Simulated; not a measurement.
# Cd2P3Br: one candidate structure, part 2 of 3

Aim: relax Cd2P3Br from this start, ScCo3B2 type (P6/mmm, No. 191), and see where it ends.

DFT PBE, scalar-relativistic, plane waves, PAW.

## 3. The relaxation (candidate A)

input.yaml reads:

```yaml
crystal:
  lattice:
    - [6.3489661654, 0.0, 0.0]
    - [-3.1744830827, 5.498365987, 0.0]
    - [0.0, 0.0, 3.8659990304]
  atoms:
    - { symbol: Cd, position: [0.3333333333, 0.6666666667, 0.0] }
    - { symbol: Cd, position: [0.6666666667, 0.3333333333, 0.0] }
    - { symbol: P, position: [0.5, 0.0, 0.5] }
    - { symbol: P, position: [0.5, 0.5, 0.5] }
    - { symbol: P, position: [0.0, 0.5, 0.5] }
    - { symbol: Br, position: [0.0, 0.0, 0.0] }
basis:
  ecutwfc: 420
kpoints:
  mp_grid: { grid: [6, 6, 10] }
hamiltonian:
  xc: pbe
scf:
  occupations: { method: gaussian, width: 0.1 }
output:
  forces: true
  stress: true
  eigenvalues: true
  write_density: true
  write_potential: true
  elf: true
  volumetric_format: npy
relax:
  adjacent_minimum: "off"
  f_tol: 0.01
  max_steps: 80
  cell: { stress_tol: 0.05 }
```

Run with:

```bash
dft run input.yaml --threads 1 --pin off --max-ram 2560MiB --backend cpu --events-out ev --progress --plain --runs-dir out
```

The log of the run:

```text
Warning: RAYON_NUM_THREADS=1 ignored (pool sized by the plan → 1); use --threads N
Engine: dft, aarch64-unknown-linux-gnu
Pseudopotentials: kind: paw
Pseudopotential: Cd, paw, valence charge 20, recommended cutoff 420 eV (normal), Cd.paw
Pseudopotential: P, paw, valence charge 5, recommended cutoff 420 eV (normal), P.paw
Pseudopotential: Br, paw, valence charge 7, recommended cutoff 420 eV (normal), Br.paw
Functional definition: PBE
  parameter kappa = 0.804
  parameter beta = 0.06672455060314922
  exchange = pbe_x(kappa = kappa, mu = beta*pi^2/3)
  correlation = pbe_c(beta = beta)
Crystal: 6 atoms, lattice volume = 134.958 Å³
Basis set: ecut = 420 eV, 2677 PW (Γ), exchange–correlation on 90×90×54 points (8 copies of the dense FFT grid, shifted against one another)
Bands: 38, of which v1, the nominal top of the filled ones, is band 31 counted from 1 (30 counted from 0)
Symmetry: 24 space group operations
Space group: P6/mmm (ITA 191), of the structure as read, at distance tolerance 5.1e-5 Å
k-points: 42 of 360
Non-local potential: Cd, projectors of the file, l = 0: 3, l = 1: 2, l = 2: 2, l = 3: 1
Non-local potential: P, projectors of the file, l = 0: 2, l = 1: 2, l = 2: 2
Non-local potential: Br, projectors of the file, l = 0: 2, l = 1: 2, l = 2: 2
PAW form: soft (Blöchl's): semilocal exchange-correlation on the pseudo side does not see the compensation charge
PAW one-centre angular grid: Cd, 590 points (default); XC on 64 Gauss nodes
PAW one-centre angular grid: P, 110 points (default); XC on 64 Gauss nodes
PAW one-centre angular grid: Br, 110 points (default); XC on 64 Gauss nodes
Initial density: superposition of atomic densities (neutral atoms: chi_scale 0, normalization atom), corrected by the library's trained network
Initial wavefunctions: pseudopotential atomic-orbital guess
Functional: x = pbe(κ = 0.804, μ = 0.2195149727645171), c = pbe(β = 0.06672455060314922)
SCF iter   1: F=—  HF=-21555.845420 eV  |F-HF|=—  |Δ(HF+E_count)|=         —  Δρ=4.75e-3  dr2=4.52e-2  ethr=1.77e-3  ⟨swp⟩=9.8  Hψ=8057  notcnv=0  defer=1
preconditioner: auto → Kerker (q_TF=auto, 2.397 Å⁻¹)  [metal: Δε(μ)=0.007 eV  Ē_g=9.461 eV  σ=0.100 eV  W_gap=0.04  n_scr=32 (ndim 8)  ℏωp=21.7 eV  f_vac=0.000  D(μ)=4.83/eV (n_scr^D=32)]
SCF iter   2: F=—  HF=-21555.839067 eV  |F-HF|=—  |Δ(HF+E_count)|=   6.35e-3  Δρ=2.84e-3  dr2=2.13e-2  ethr=7.29e-5  ⟨swp⟩=2.0  Hψ=2370  notcnv=0  defer=2
SCF iter   3: F=—  HF=-21555.833868 eV  |F-HF|=—  |Δ(HF+E_count)|=   5.20e-3  Δρ=7.76e-4  dr2=6.21e-4  ethr=3.44e-5  ⟨swp⟩=2.0  Hψ=2345  notcnv=0  defer=2
SCF iter   4: F=—  HF=-21555.833958 eV  |F-HF|=—  |Δ(HF+E_count)|=   8.99e-5  Δρ=2.77e-4  dr2=2.33e-4  ethr=1.00e-6  ⟨swp⟩=2.1  Hψ=2460  notcnv=0  defer=2
SCF iter   5: F=—  HF=-21555.833965 eV  |F-HF|=—  |Δ(HF+E_count)|=   6.70e-6  Δρ=1.09e-4  dr2=4.94e-5  ethr=3.76e-7  ⟨swp⟩=2.0  Hψ=2453  notcnv=0  defer=2
SCF iter   6: F=—  HF=-21555.833968 eV  |F-HF|=—  |Δ(HF+E_count)|=   3.69e-6  Δρ=3.21e-5  dr2=1.81e-6  ethr=7.96e-8  ⟨swp⟩=2.1  Hψ=2455  notcnv=0  defer=2
SCF iter   7: F=—  HF=-21555.833969 eV  |F-HF|=—  |Δ(HF+E_count)|=   9.71e-7  Δρ=9.19e-6  dr2=1.82e-7  ethr=2.92e-9  ⟨swp⟩=2.0  Hψ=2499  notcnv=0  defer=2
SCF iter   8: F=-21555.833969 eV  HF=-21555.833969 eV  |F-HF|=8.00e-9  |Δ(HF+E_count)|=   9.83e-8  Δρ=2.30e-6  dr2=9.42e-9  ethr=1.61e-10  ⟨swp⟩=16.7  Hψ=12392  notcnv=0
SCF 1 converged in 8 iterations: F = -21555.833969 eV  dr2 = 9.42e-9
relax step   1: F+E_penalty+E_count = -21555.83396930 eV  Δ(F+E_penalty+E_count) = +0.000e0 eV  max|allowed force component| = 1.480e-16 eV/Å  Δτ_max = 0.0000 Å  P = +0.866 GPa  Ω = 134.958 Å³  (8 SCF iters, dr2 threshold 1.00e-7 eV, accepted)
Crystal: 6 atoms, lattice volume = 134.686 Å³
Basis set: ecut = 420 eV, 2647 PW (Γ), exchange–correlation on 90×90×54 points (8 copies of the dense FFT grid, shifted against one another)
Initial density: handed on by an earlier stage of this run
Initial wavefunctions: those handed on with the density
iter 1 solved again at ethr=3.91e-5 eV; its pass at ethr=3.10e-3 eV (dr2=2.42e-2 eV) is discarded
SCF iter   1: F=—  HF=-21556.203338 eV  |F-HF|=—  |Δ(HF+E_count)|=         —  Δρ=3.62e-3  dr2=2.51e-2  ethr=3.91e-5  ⟨swp⟩=2.0  Hψ=9784  notcnv=0
preconditioner: auto → Kerker (q_TF=auto, 2.397 Å⁻¹)  [metal: Δε(μ)=0.023 eV  Ē_g=9.393 eV  σ=0.100 eV  W_gap=0.13  n_scr=32 (ndim 8)  ℏωp=21.7 eV  f_vac=0.000  D(μ)=3.99/eV (n_scr^D=26)]
SCF iter   2: F=—  HF=-21556.200591 eV  |F-HF|=—  |Δ(HF+E_count)|=   2.75e-3  Δρ=2.11e-3  dr2=1.05e-2  ethr=3.91e-5  ⟨swp⟩=1.0  Hψ=1597  notcnv=0
SCF iter   3: F=—  HF=-21556.199175 eV  |F-HF|=—  |Δ(HF+E_count)|=   1.42e-3  Δρ=4.81e-4  dr2=4.65e-4  ethr=1.70e-5  ⟨swp⟩=2.4  Hψ=2458  notcnv=0
SCF iter   4: F=—  HF=-21556.199118 eV  |F-HF|=—  |Δ(HF+E_count)|=   5.63e-5  Δρ=3.14e-4  dr2=1.58e-4  ethr=7.50e-7  ⟨swp⟩=2.1  Hψ=2628  notcnv=0
SCF iter   5: F=—  HF=-21556.199090 eV  |F-HF|=—  |Δ(HF+E_count)|=   2.83e-5  Δρ=1.95e-4  dr2=4.21e-5  ethr=2.55e-7  ⟨swp⟩=2.2  Hψ=2809  notcnv=0
SCF iter   6: F=—  HF=-21556.199078 eV  |F-HF|=—  |Δ(HF+E_count)|=   1.17e-5  Δρ=3.30e-5  dr2=2.28e-6  ethr=6.79e-8  ⟨swp⟩=3.6  Hψ=3300  notcnv=0
SCF iter   7: F=-21556.199079 eV  HF=-21556.199079 eV  |F-HF|=8.12e-9  |Δ(HF+E_count)|=   5.32e-7  Δρ=1.15e-5  dr2=3.40e-7  ethr=9.68e-10  ⟨swp⟩=13.3  Hψ=13006  notcnv=0
SCF 2 converged in 7 iterations: F = -21556.199079 eV  dr2 = 3.40e-7
relax step   2: F+E_penalty+E_count = -21556.19907876 eV  Δ(F+E_penalty+E_count) = -3.651e-1 eV  max|allowed force component| = 9.252e-17 eV/Å  Δτ_max = 0.0000 Å  P = -0.553 GPa  Ω = 134.686 Å³  energy of the carried Pulay correction = +5.169e-6 eV  (7 SCF iters, dr2 threshold 6.00e-7 eV, accepted)
Crystal: 6 atoms, lattice volume = 128.755 Å³
Basis set: ecut = 420 eV, 2487 PW (Γ), exchange–correlation on 90×90×54 points (8 copies of the dense FFT grid, shifted against one another)
iter 1 solved again at ethr=2.58e-5 eV; its pass at ethr=3.10e-3 eV (dr2=1.60e-2 eV) is discarded
SCF iter   1: F=—  HF=-21556.584250 eV  |F-HF|=—  |Δ(HF+E_count)|=         —  Δρ=3.68e-3  dr2=1.62e-2  ethr=2.58e-5  ⟨swp⟩=2.2  Hψ=10572  notcnv=0
preconditioner: auto → Kerker (q_TF=auto, 2.415 Å⁻¹)  [metal: Δε(μ)=0.018 eV  Ē_g=9.513 eV  σ=0.100 eV  W_gap=0.10  n_scr=26 (ndim 8)  ℏωp=22.2 eV  f_vac=0.000  D(μ)=3.40/eV (n_scr^D=26)]
SCF iter   2: F=—  HF=-21556.582342 eV  |F-HF|=—  |Δ(HF+E_count)|=   1.91e-3  Δρ=2.23e-3  dr2=7.12e-3  ethr=2.58e-5  ⟨swp⟩=1.0  Hψ=1604  notcnv=0
SCF iter   3: F=—  HF=-21556.581227 eV  |F-HF|=—  |Δ(HF+E_count)|=   1.12e-3  Δρ=3.95e-4  dr2=3.20e-4  ethr=1.15e-5  ⟨swp⟩=2.0  Hψ=2438  notcnv=0
SCF iter   4: F=—  HF=-21556.581323 eV  |F-HF|=—  |Δ(HF+E_count)|=   9.62e-5  Δρ=2.04e-4  dr2=6.31e-5  ethr=5.17e-7  ⟨swp⟩=2.1  Hψ=2632  notcnv=0
SCF iter   5: F=—  HF=-21556.581313 eV  |F-HF|=—  |Δ(HF+E_count)|=   9.96e-6  Δρ=1.51e-4  dr2=2.08e-5  ethr=1.02e-7  ⟨swp⟩=2.2  Hψ=2879  notcnv=0
SCF iter   6: F=-21556.581307 eV  HF=-21556.581307 eV  |F-HF|=5.41e-8  |Δ(HF+E_count)|=   6.66e-6  Δρ=1.89e-5  dr2=4.53e-7  ethr=9.68e-10  ⟨swp⟩=12.5  Hψ=14990  notcnv=0
SCF 3 converged in 6 iterations: F = -21556.581307 eV  dr2 = 4.53e-7
relax step   3: F+E_penalty+E_count = -21556.58130666 eV  Δ(F+E_penalty+E_count) = -3.822e-1 eV  max|allowed force component| = 1.665e-16 eV/Å  Δτ_max = 0.0000 Å  P = +0.319 GPa  Ω = 128.755 Å³  energy of the carried Pulay correction = +1.235e-3 eV  (6 SCF iters, dr2 threshold 6.00e-7 eV, accepted)
[... from here on, the SCF cycles and remarks between the steps are left out ...]
relax step   4: F+E_penalty+E_count = -21556.84537464 eV  Δ(F+E_penalty+E_count) = -2.641e-1 eV  max|allowed force component| = 6.322e-17 eV/Å  Δτ_max = 0.0000 Å  P = +0.110 GPa  Ω = 126.103 Å³  energy of the carried Pulay correction = +1.777e-3 eV  (6 SCF iters, dr2 threshold 6.00e-7 eV, accepted)
relax step   5: F+E_penalty+E_count = -21557.03450619 eV  Δ(F+E_penalty+E_count) = -1.891e-1 eV  max|allowed force component| = 1.557e-16 eV/Å  Δτ_max = 0.0000 Å  P = +0.589 GPa  Ω = 122.256 Å³  energy of the carried Pulay correction = +2.606e-3 eV  (7 SCF iters, dr2 threshold 6.00e-7 eV, accepted)
relax step   6: F+E_penalty+E_count = -21557.06348111 eV  Δ(F+E_penalty+E_count) = -2.897e-2 eV  max|allowed force component| = 1.480e-16 eV/Å  Δτ_max = 0.0000 Å  P = -0.751 GPa  Ω = 123.312 Å³  energy of the carried Pulay correction = +2.326e-3 eV  (6 SCF iters, dr2 threshold 6.00e-7 eV, accepted)
relax step   7: F+E_penalty+E_count = -21557.07038672 eV  Δ(F+E_penalty+E_count) = -6.906e-3 eV  max|allowed force component| = 2.575e-16 eV/Å  Δτ_max = 0.0000 Å  P = +0.184 GPa  Ω = 120.998 Å³  energy of the carried Pulay correction = +2.858e-3 eV  (6 SCF iters, dr2 threshold 6.00e-7 eV, accepted)
relax step   8: F+E_penalty+E_count = -21557.07049736 eV  Δ(F+E_penalty+E_count) = -1.106e-4 eV  max|allowed force component| = 7.401e-17 eV/Å  Δτ_max = 0.0000 Å  P = +0.004 GPa  Ω = 121.274 Å³  energy of the carried Pulay correction = +2.791e-3 eV  (6 SCF iters, dr2 threshold 1.71e-7 eV, accepted)
relax step   9: F+E_penalty+E_count = -21557.14727841 eV  Δ(F+E_penalty+E_count) = -7.678e-2 eV  max|allowed force component| = 1.002e-16 eV/Å  Δτ_max = 0.0000 Å  P = +0.935 GPa  Ω = 121.274 Å³  stress off target by 2.67e0 GPa  SCF on the basis re-selected at this cell (its energy is not comparable with the rows above)  (8 SCF iters)
relax step  10: F+E_penalty+E_count = -21557.19563539 eV  Δ(F+E_penalty+E_count) = -4.836e-2 eV  max|allowed force component| = 1.110e-16 eV/Å  Δτ_max = 0.0000 Å  P = +1.387 GPa  Ω = 119.452 Å³  energy of the carried Pulay correction = +3.323e-4 eV  (7 SCF iters, dr2 threshold 6.00e-7 eV, accepted)
relax step  11: F+E_penalty+E_count = -21557.19949200 eV  Δ(F+E_penalty+E_count) = -3.857e-3 eV  max|allowed force component| = 1.850e-16 eV/Å  Δτ_max = 0.0000 Å  P = -0.305 GPa  Ω = 122.504 Å³  energy of the carried Pulay correction = -4.408e-4 eV  (6 SCF iters, dr2 threshold 6.00e-7 eV, accepted)
relax step  12: F+E_penalty+E_count = -21557.20613054 eV  Δ(F+E_penalty+E_count) = -6.639e-3 eV  max|allowed force component| = 1.850e-16 eV/Å  Δτ_max = 0.0000 Å  P = -0.267 GPa  Ω = 122.443 Å³  energy of the carried Pulay correction = -3.858e-4 eV  (5 SCF iters, dr2 threshold 6.00e-7 eV, accepted)
relax step  13: F+E_penalty+E_count = -21557.20689731 eV  Δ(F+E_penalty+E_count) = -7.668e-4 eV  max|allowed force component| = 1.110e-16 eV/Å  Δτ_max = 0.0000 Å  P = +0.008 GPa  Ω = 121.890 Å³  energy of the carried Pulay correction = -2.626e-4 eV  (5 SCF iters, dr2 threshold 2.72e-7 eV, accepted)
Basis set: ecut = 420 eV, 2387 PW (Γ), exchange–correlation on 72×72×72 points (8 copies of the dense FFT grid, shifted against one another)
iter 1 solved again at ethr=2.08e-7 eV; its pass at ethr=3.10e-3 eV (dr2=1.29e-4 eV) is discarded
SCF iter   1: F=—  HF=-21557.207442 eV  |F-HF|=—  |Δ(HF+E_count)|=         —  Δρ=8.71e-5  dr2=1.36e-6  ethr=2.08e-7  ⟨swp⟩=4.0  Hψ=11854  notcnv=0
preconditioner: auto → LDOS  [metal: Δε(μ)=0.019 eV  Ē_g=9.900 eV  σ=0.100 eV  W_gap=0.11  n_scr=26 (ndim 8)  ℏωp=22.8 eV  f_vac=0.010  D(μ)=5.59/eV (n_scr^D=58)  β→1.0]
SCF iter   2: F=—  HF=-21557.207479 eV  |F-HF|=—  |Δ(HF+E_count)|=   3.69e-5  Δρ=7.87e-6  dr2=3.60e-8  ethr=2.19e-9  ⟨swp⟩=2.5  Hψ=3006  notcnv=0
SCF iter   3: F=—  HF=-21557.207479 eV  |F-HF|=—  |Δ(HF+E_count)|=   6.60e-9  Δρ=1.74e-6  dr2=3.97e-9  ethr=5.81e-11  ⟨swp⟩=2.2  Hψ=2853  notcnv=0
SCF iter   4: F=—  HF=-21557.207479 eV  |F-HF|=—  |Δ(HF+E_count)|=  6.58e-10  Δρ=1.12e-6  dr2=1.24e-9  ethr=6.41e-12  ⟨swp⟩=2.9  Hψ=3021  notcnv=0
SCF iter   5: F=—  HF=-21557.207479 eV  |F-HF|=—  |Δ(HF+E_count)|=  1.64e-10  Δρ=3.61e-7  dr2=1.48e-10  ethr=2.00e-12  ⟨swp⟩=2.8  Hψ=2953  notcnv=0
SCF iter   6: F=-21557.207479 eV  HF=-21557.207479 eV  |F-HF|=0.00e0  |Δ(HF+E_count)|=  2.91e-11  Δρ=1.46e-7  dr2=2.78e-11  ethr=1.00e-12  ⟨swp⟩=9.8  Hψ=8965  notcnv=0
SCF 14 converged in 6 iterations: F = -21557.207479 eV  dr2 = 2.78e-11
relax step  14: F+E_penalty+E_count = -21557.20747868 eV  Δ(F+E_penalty+E_count) = -5.814e-4 eV  max|allowed force component| = 1.110e-16 eV/Å  Δτ_max = 0.0000 Å  P = +0.013 GPa  Ω = 121.890 Å³  stress off target by 1.73e-2 GPa  SCF on the basis re-selected at this cell (its energy is not comparable with the rows above)  (6 SCF iters)
basis re-selected at this cell: Δ(F+E_penalty+E_count) = -5.814e-4 eV, ΔP = +0.005 GPa vs the last step (what re-selecting the basis moved, of the pressure what is left beyond the Pulay correction that the steps carried, after the strain that the cell walked since its last selection, with what the two solves' SCF thresholds leave and, on support functions, any second-order correction that the steps lacked; it is no measure of the basis error at this ecutwfc). The dense FFT grid was sized anew with the basis: this SCF ran on 36×36×36 points, the steps before it on 40×40×32, so part of this shift can come from that change (see relax.cell in the input reference). This SCF's stress stands 1.73e-2 GPa from its target on what of the cell is left free (relax.cell.stress_tol is 5.00e-2 GPa) and its largest allowed force component is 1.11e-16 eV/Å (relax.f_tol is 1.00e-2 eV/Å): within both
SCF converged after 6 iterations
Free energy (F): -21557.207479 eV
Harris-Foulkes:  -21557.207479 eV  (|F-HF|=0.00e0)
Internal energy: -21557.179534 eV  (E = F + TS)
E sigma→0 (E₀):  -21557.193506 eV
Entropy (-TS):   -0.027945 eV (-4.657 meV/atom)
Fermi energy:    9.668036 eV
--- Per-component energies (eV) ---
  E_band       = -893.454643
  E_kinetic    = 1346.515744
  E_local      = -8454.715364  (includes V_loc(G=0)·N_el)
  E_nonlocal   = 238.558516
  E_hartree    = 3907.776730
  E_xc         = -798.613178
  E_vxc        = -724.505486  (∫ρ·V_xc dr)
  E_paw        = -12121.260300  (= ΣΔE_a)
  E_vpaw       = -1114.861767  (= ΣTr[D̂ρ^β])
  E_aug_tail   = 0.000036  (compensation charges beyond the density's cutoff)
  E_ewald      = -5675.441719
  E_smearing   = -0.027945  (= −TS)
  E_closure    = -0.000000  (closes the sum)
  Σ components = -21557.207479   (vs F -21557.207479, Δ=0.00e0)
--- Forces (eV/Å), atoms counted from 1 ---
  atom   1  Cd    -0.00000000     0.00000000     0.00000000
  atom   2  Cd    -0.00000000    -0.00000000     0.00000000
  atom   3  P     -0.00000000    -0.00000000     0.00000000
  atom   4  P      0.00000000     0.00000000     0.00000000
  atom   5  P      0.00000000     0.00000000     0.00000000
  atom   6  Br     0.00000000    -0.00000000     0.00000000
  max |Σ_I F_I| component: 3.70e-17 eV/Å
--- Stress (GPa, compression-positive) ---
        0.010964      -0.000000       0.000000
       -0.000000       0.010964      -0.000000
        0.000000      -0.000000       0.017260
  P = ⅓ Tr σ = 0.0131 GPa (0.131 kbar)
--- Band table (eV; the first three rows and the last of 42) ---
  k-point 0: bands = ["-93.0341", "-93.0320", "-54.1146", "-54.1146", "-54.0964", "-54.0964", "-54.0840", "-54.0809", "-5.6464", "-3.1475", "0.7400", "0.7400", "0.7677", "0.7714", "0.7714", "0.8912", "0.8912", "1.0389", "1.1917", "1.1917", "1.8639", "1.8639", "3.8110", "4.5416", "5.5350", "5.5350", "6.8079", "7.6119", "7.6119", "7.9357", "10.1483", "10.1483", "12.0488", "12.0488", "12.3513", "12.9008", "13.5259", "14.3309"]
  k-point 1: bands = ["-93.0341", "-93.0320", "-54.1146", "-54.1146", "-54.0964", "-54.0964", "-54.0840", "-54.0809", "-5.6375", "-3.1416", "0.6419", "0.6419", "0.7991", "0.8200", "0.8200", "0.8928", "0.8928", "1.0165", "1.1879", "1.1879", "1.9468", "1.9468", "3.7666", "4.3382", "5.5750", "5.5750", "6.9185", "7.5440", "7.5440", "8.1485", "9.8094", "9.8094", "11.6531", "12.4578", "12.4578", "13.6592", "13.7975", "14.3353"]
  k-point 2: bands = ["-93.0340", "-93.0320", "-54.1145", "-54.1145", "-54.0964", "-54.0964", "-54.0840", "-54.0809", "-5.6140", "-3.1257", "0.5060", "0.5060", "0.8463", "0.8463", "0.8862", "0.8973", "0.8973", "0.9538", "1.1779", "1.1779", "2.1476", "2.1476", "3.6446", "3.9476", "5.6926", "5.6926", "6.9642", "7.3554", "7.3554", "8.8750", "9.1987", "9.1987", "10.9453", "13.2724", "13.2724", "14.0122", "14.3471", "15.0943"]
  k-point 41: bands = ["-93.0330", "-93.0330", "-54.1161", "-54.1055", "-54.1055", "-54.0948", "-54.0824", "-54.0824", "-5.4701", "-1.6681", "-1.6681", "-0.0394", "0.6407", "0.7722", "0.7722", "1.0788", "1.0788", "1.1230", "1.1230", "1.2391", "1.4929", "2.2275", "3.3828", "3.3828", "6.3623", "7.2080", "7.2080", "7.9837", "8.1029", "8.1029", "9.3491", "11.6746", "11.6746", "12.0991", "12.8851", "12.8851", "14.7996", "15.1112"]
--- Relaxed structure (12 steps of the walk, 12 accepted, 2 SCFs on fresh bases) ---
  F+E_penalty+E_count = -21557.20747868 eV   max|allowed force component| = 1.110e-16 eV/Å   (the final SCF, on the basis selected at the relaxed cell)
  cell:  # Å, volume = 121.8901 Å³
    - [5.282557333776442, 0.0, 0.0]
    - [-2.641278666888221, 4.574828847998191, 0.0]
    - [0.0, 0.0, 5.043702005977886]
  atoms:
    - { symbol: Cd, position: [0.33333333333333337, 0.6666666666666669, 0.0] }
    - { symbol: Cd, position: [0.6666666666666666, 0.3333333333333333, 0.0] }
    - { symbol: P, position: [0.49999999999999994, -1.4734580370615123e-34, 0.49999999999999994] }
    - { symbol: P, position: [0.5, 0.5, 0.49999999999999994] }
    - { symbol: P, position: [2.7755575615628914e-17, 0.5, 0.49999999999999994] }
    - { symbol: Br, position: [-2.8930878882319724e-34, -1.2144018572067027e-34, 0.0] }
```

Run time: 3.8 min. Hardware: 1 thread of Arm Neoverse V2, shared host; peak memory 0.48 GiB.

Relaxation path:

```
step  energy from step 1 (eV/cell)  largest force component (eV/Å)  pressure (GPa)  volume (Å³)
   1                        0.0000                          0.0000            0.87       134.96
   2                       -0.3651                          0.0000           -0.55       134.69
   3                       -0.7473                          0.0000            0.32       128.75
   4                       -1.0114                          0.0000            0.11       126.10
   5                       -1.2005                          0.0000            0.59       122.26
   6                       -1.2295                          0.0000           -0.75       123.31
   7                       -1.2364                          0.0000            0.18       121.00
   8                       -1.2365                          0.0000            0.00       121.27
   9                       -1.3133                          0.0000            0.93       121.27
  10                       -1.3617                          0.0000            1.39       119.45
  11                       -1.3655                          0.0000           -0.31       122.50
  12                       -1.3722                          0.0000           -0.27       122.44
  13                       -1.3729                          0.0000            0.01       121.89
  14                       -1.3735                          0.0000            0.01       121.89
```

Step 1 is the start. Steps 9, 14 each repeat the geometry before them on a plane-wave basis chosen anew, so the energy can jump there without any move.

|  | before | after | change |
| --- | --- | --- | --- |
| a (Å) | 6.349 | 5.283 | -16.8 % |
| b (Å) | 6.349 | 5.283 | -16.8 % |
| c (Å) | 3.866 | 5.044 | +30.5 % |
| volume (Å³/atom) | 22.49 | 20.32 | -9.7 % |
| shortest distance (Å) | 2.664 | 2.641 | -0.8 % |
| space group (0.01 Å) | P6/mmm | P6/mmm | same |

The run keeps the 24 symmetry operations of the start, so it could not have lowered the symmetry.

Density in a lattice plane of the grid's cell (edges 5.28 and 5.28 Å, at 0.000 of the third edge), which holds Cd and Br.

Values in e/Å³, 12 rows by 12 columns:
```
 0.86  1.01  0.39  0.15  0.18  0.31  0.29  0.17  0.14  0.37  1.01  0.90
 0.82  0.39  0.18  0.31  1.35  2.52  1.18  0.28  0.17  0.37  0.81  1.01
 0.24  0.15  0.31  2.69 12.04 11.48  2.51  0.29  0.14  0.23  0.37  0.37
 0.11  0.18  1.35 12.04 26.58 12.04  1.35  0.18  0.11  0.14  0.17  0.14
 0.13  0.31  2.52 11.48 12.04  2.70  0.32  0.14  0.18  0.29  0.28  0.17
 0.15  0.29  1.18  2.51  1.35  0.32  0.17  0.32  1.35  2.51  1.18  0.29
 0.13  0.17  0.28  0.29  0.18  0.14  0.32  2.70 12.04 11.48  2.52  0.31
 0.11  0.14  0.17  0.14  0.11  0.18  1.35 12.04 26.58 12.04  1.35  0.18
 0.24  0.37  0.37  0.23  0.14  0.29  2.51 11.48 12.04  2.69  0.31  0.15
 0.82  1.01  0.81  0.37  0.17  0.28  1.18  2.52  1.35  0.31  0.18  0.39
 0.86  0.90  1.01  0.37  0.14  0.17  0.29  0.31  0.18  0.15  0.39  1.01
 0.07  0.86  0.82  0.24  0.11  0.13  0.15  0.13  0.11  0.24  0.82  0.86
```
Columns run along the first of these edges and rows up along the second, over one cell in 12 and 12 even steps from the bottom left corner. Atoms in the plane (fractional): Cd at (0.33, 0.67), Cd at (0.67, 0.33), Br at (1.00, 1.00).

ELF in the same plane.

Ten even steps from '0' (0.01) to '9' (0.90):
```
026986311111111113699610
479863111122211114799743
998621112333321114799989
875211234554421114789999
532112457775421113567776
211124689975421112333333
111235799864311111111111
111245788643211111111111
111245665432111112222111
111234443211111234443211
111122221111123456654211
111111111111234688754211
111111111111346899753211
233333321112457998642111
567776531112457775421123
899998741112445543211257
998999741112333321112689
434799741111222111136897
001699631111111111368962
002798521111111112589720
```
Columns run along the first of these edges and rows up along the second, over one cell in 24 and 20 even steps from the bottom left corner. Atoms in the plane (fractional): Cd at (0.33, 0.67), Cd at (0.67, 0.33), Br at (1.00, 1.00).

Both are smooth fields of the valence electrons: close to the nuclei they are not physical.

The highest ELF values outside the cores: 0.90 in the shell around Br, 0.8 Å from Br; 0.87 in the shell around P, 0.8 Å from P; 0.83 beside P, off the lines to its neighbours, 0.8 Å from P.

[end of part 2 of 3]
